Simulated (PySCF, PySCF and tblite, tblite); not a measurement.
# C9H16: conformers and averaged spectra, part 2 of 2

PySCF and tblite. Atoms count from 0. The steps go on from the part before.

## Step 7: Single-point energy, conformer 2: PBE0/def2-SVP in methanol

Job settings and geometry (Å):

```
{"job": {"xc": "PBE0", "basis": "def2-SVP", "solvent": "methanol", "kind": "sp"}, "charge": 0, "multiplicity": 1}
C     -1.663515     0.793064    -1.047626
C     -1.710265     0.277039     0.389788
C     -2.729234    -0.856692     0.501953
C     -0.351245    -0.186906     0.921852
C      0.773874     0.870368     0.948844
C      1.583362    -0.004466     0.007073
C      3.062888    -0.203453     0.011287
C      2.390982     0.451390    -1.163161
C      0.512525    -1.081987     0.006664
H     -2.602353     1.284735    -1.293543
H     -1.521251    -0.023538    -1.750660
H     -0.857759     1.508071    -1.186142
H     -2.037499     1.101614     1.035919
H     -2.845306    -1.171194     1.536901
H     -2.403778    -1.714982    -0.081805
H     -3.699845    -0.535992     0.130443
H     -0.511790    -0.636984     1.904193
H      0.499894     1.846681     0.551583
H      1.229280     1.011875     1.928806
H      3.661541     0.413541     0.665074
H      3.445717    -1.205584    -0.113739
H      2.534955     1.512426    -1.305820
H      2.318394    -0.106513    -2.085189
H      0.822474    -2.019851     0.466969
H      0.087019    -1.298520    -0.970529
```

Log:

```text
coarse grid: 19696 points
cycle   1  E = -351.7501448149  dE =  1.089e+00  |g| = 4.424e-01  |ddm| = 5.069e+00
cycle   2  E = -351.7476285488  dE =  2.516e-03  |g| = 4.732e-01  |ddm| = 1.189e+00
cycle   3  E = -351.8081925213  dE = -6.056e-02  |g| = 3.675e-02  |ddm| = 6.392e-01
cycle   4  E = -351.8083722331  dE = -1.797e-04  |g| = 2.430e-02  |ddm| = 7.511e-02
cycle   5  E = -351.8085106201  dE = -1.384e-04  |g| = 3.930e-03  |ddm| = 3.083e-02
cycle   6  E = -351.8085142413  dE = -3.621e-06  |g| = 9.076e-04  |ddm| = 5.707e-03
final grid: 186824 points
cycle   7  E = -351.8641201856  dE = -6.828e-05  |g| = 1.026e-02  |ddm| = 6.321e-02
cycle   8  E = -351.8641129227  dE =  7.263e-06  |g| = 1.161e-02  |ddm| = 2.719e-02
cycle   9  E = -351.8641490289  dE = -3.611e-05  |g| = 7.525e-04  |ddm| = 1.507e-02
cycle  10  E = -351.8641491507  dE = -1.218e-07  |g| = 2.304e-04  |ddm| = 1.167e-03
cycle  11  E = -351.8641491631  dE = -1.241e-08  |g| = 4.679e-05  |ddm| = 2.892e-04
cycle  12  E = -351.8641491636  dE = -4.791e-10  |g| = 1.859e-05  |ddm| = 8.719e-05
converged SCF energy = -351.8641491636
```

It took 17 s on 1 thread of INTEL XEON PLATINUM 8581C at 2.10GHz, shared host; peak memory 0.96 GiB.

Key values: HOMO -7.43 eV, LUMO 1.91 eV; dipole 0.32 D.

## Step 8: The ensemble: properties at KT2/pcSseg-1 in methanol

Job settings and geometry (Å):

```
{"job": {"study": "conf", "smiles": "CC(C)C1CC2(CC2)C1", "search": {"seed": 3406, "n_embed": 60, "ff_keep": 14, "window": 3.0, "nmax": 6, "temps": [150, 200, 250, 298.15, 400], "t_ref": 298.15, "order": 0.0005}, "level": {"nmr": {"xc": "KT2", "basis": "pcSseg-1", "solvent": "methanol"}, "sp": {"xc": "PBE0", "basis": "def2-SVP", "solvent": "methanol"}}, "kind": "conf"}, "charge": 0, "multiplicity": 1}
C     -2.454965     0.230337     1.255282
C     -1.641713    -0.324495     0.087581
C     -2.478469    -0.312979    -1.190174
C     -0.364266     0.487095    -0.104972
C      0.668598    -0.076352    -1.104863
C      1.725408     0.007459    -0.016864
C      3.101717     0.568559    -0.152819
C      2.906556    -0.886762     0.170073
C      0.688111     0.399146     1.021534
H     -1.868852     0.227122     2.170799
H     -3.348090    -0.369173     1.416247
H     -2.761485     1.253757     1.048795
H     -1.361991    -1.359814     0.314892
H     -2.782339     0.703234    -1.433079
H     -3.373888    -0.917475    -1.064345
H     -1.910670    -0.709406    -2.028153
H     -0.627039     1.521958    -0.333701
H      0.455803    -1.098534    -1.417799
H      0.852633     0.532927    -1.988541
H      3.455892     0.829409    -1.139338
H      3.469289     1.218361     0.627856
H      3.125453    -1.612636    -0.599143
H      3.142747    -1.224254     1.168418
H      0.885639     1.326990     1.556514
H      0.484986    -0.390329     1.744934
```

Log:

```text
conformer  sym    E(xTB)   E(DFT)   G(298.15 K)  weight  dipole/D
    1     Cs      0.000    0.000    0.000   0.8607    0.260
    2     C1      1.473    1.408    1.079   0.1393    0.323

mean shielding (ppm) by class
class atoms           150 K      200 K      250 K   298.15 K      400 K
  0 C  0,2          164.857    164.922    165.015     165.11    165.292
  1 C  1            142.141    142.384    142.723    143.075    143.744
  2 C  3            145.909    146.002    146.132    146.267    146.525
  3 C  4,8          146.385    146.567    146.822    147.086    147.588
  4 C  5            169.922    169.889    169.842    169.793    169.701
  5 C  6            168.543    168.573    168.616    168.659    168.743
  6 C  7            170.354    170.296    170.215    170.131    169.971
  7 H  9,10,11       30.726     30.722     30.718     30.713     30.705
  8 H  12            30.172     30.164     30.152     30.141     30.118
  9 H  16            29.647     29.628     29.601     29.574     29.521
 10 H  17,24          29.49     29.492     29.495     29.497     29.503
 11 H  18,23         29.248     29.247     29.244     29.242     29.237
 12 H  19,20         31.123     31.125     31.127      31.13     31.135
 13 H  21,22         31.302       31.3     31.297     31.294     31.288
```

The search (ETKDG and KDG, MMFF94s, GFN2-xTB) embedded 60 structures, kept 4 distinct ones after the force field and 2 after xTB; 2 were carried on (window 3.0 kcal/mol at the search's own energies). Energies: PBE0/def2-SVP in methanol with D3(BJ).

The conformers at 298 K:

```
no.  group  mirror pair  ΔE xTB  ΔE DFT    ΔG  weight (%)  μ (D)  C0–C1–C3–C4 (°)     A, B, C (GHz)
  1     Cs           no    0.00    0.00  0.00        86.1   0.26              171  3.80, 0.89, 0.80
  2     C1          yes    1.47    1.41  1.08        13.9   0.32               60  3.51, 0.97, 0.92
```

Energies in kcal/mol. ΔG holds xTB vibrations and rotation, symmetry numbers and mirror pairs.

Weights (%) by temperature:

```
no.  150 K  200 K  250 K  298 K  400 K
  1   98.6   95.3   90.8   86.1   77.1
  2    1.4    4.7    9.2   13.9   22.9
```

How the weights hang on the way they are made:

```
                      scheme    1   2  mean μ (D)
             DFT free energy   86  14        0.27
DFT energy, symmetry counted   84  16        0.27
            DFT energy alone   92   8        0.27
xTB energy, symmetry counted   86  14        0.27
             xTB free energy   87  13        0.27
       lowest conformer only  100   0        0.26
               equal weights   50  50        0.29
```

Shifts against references run at the same level (1H TMS 31.60, 13C TMS 186.5 ppm of shielding), by class of atoms, at 298 K:

```
                  atoms                               environment  no. 1  no. 2  average
                     C1                                    sp3 CH   44.4   37.0     43.4
                     C3                          sp3 CH in a ring   40.6   37.7     40.2
                 C4, C8                         sp3 CH2 in a ring   40.1   34.6     39.4
                 C0, C2                             methyl carbon   21.6   19.6     21.3
                     C6                three-membered-ring carbon   17.9   17.0     17.8
                     C5                three-membered-ring carbon   16.5   17.5     16.7
                     C7                three-membered-ring carbon   16.1   17.9     16.3
               H18, H23          hydrogen on an sp3 CH2 in a ring   2.35   2.40     2.36
               H17, H24          hydrogen on an sp3 CH2 in a ring   2.11   2.05     2.10
                    H16           hydrogen on an sp3 CH in a ring   1.94   2.53     2.02
                    H12                     hydrogen on an sp3 CH   1.42   1.67     1.46
H9, H10, H11 and 3 more               hydrogen on a methyl carbon   0.87   0.97     0.88
               H19, H20  hydrogen on a three-membered-ring carbon   0.48   0.42     0.47
               H21, H22  hydrogen on a three-membered-ring carbon   0.30   0.36     0.30
```

Effective distances for nuclear Overhauser effects, ⟨r⁻⁶⟩^(−1/6) as a mean over all pairs of two classes, so longer than the nearest pair where a class holds remote atoms (Å): H17···H18 1.99; H16···H18 2.43; H12···H17 2.56; H9···H12 2.60; H19···H21 2.71; H12···H16 2.90; H9···H16 2.91; H18···H19 3.02.

## Step 9: What came out

What follows sums up all 2 parts.

| quantity | value |
| --- | --- |
| conformers | 2; the first in weight is no. 1 (Cs), 86 % at 298 K |
| root-mean-square dipole | 0.27 D |
| averaged 13C shifts (KT2/pcSseg-1 in methanol) | 43.4, 40.2, 39.4, 21.3, 17.8, 16.7, 16.3 ppm |
| averaged 1H shifts (KT2/pcSseg-1 in methanol) | 2.36, 2.10, 2.02, 1.46, 0.88, 0.47, 0.30 ppm |

What this shows: Conformer 1 leads with 86 % at 298 K, and its share goes from 99 % at 150 K to 77 % at 400 K. Among conformers over 5 %, C1 differs by 7.4 ppm, while the average moves by 1.6 ppm from 150 to 400 K.

Hardware used for the timed runs behind this: one thread of Intel Xeon Platinum 8581C. The machines were shared with other jobs.
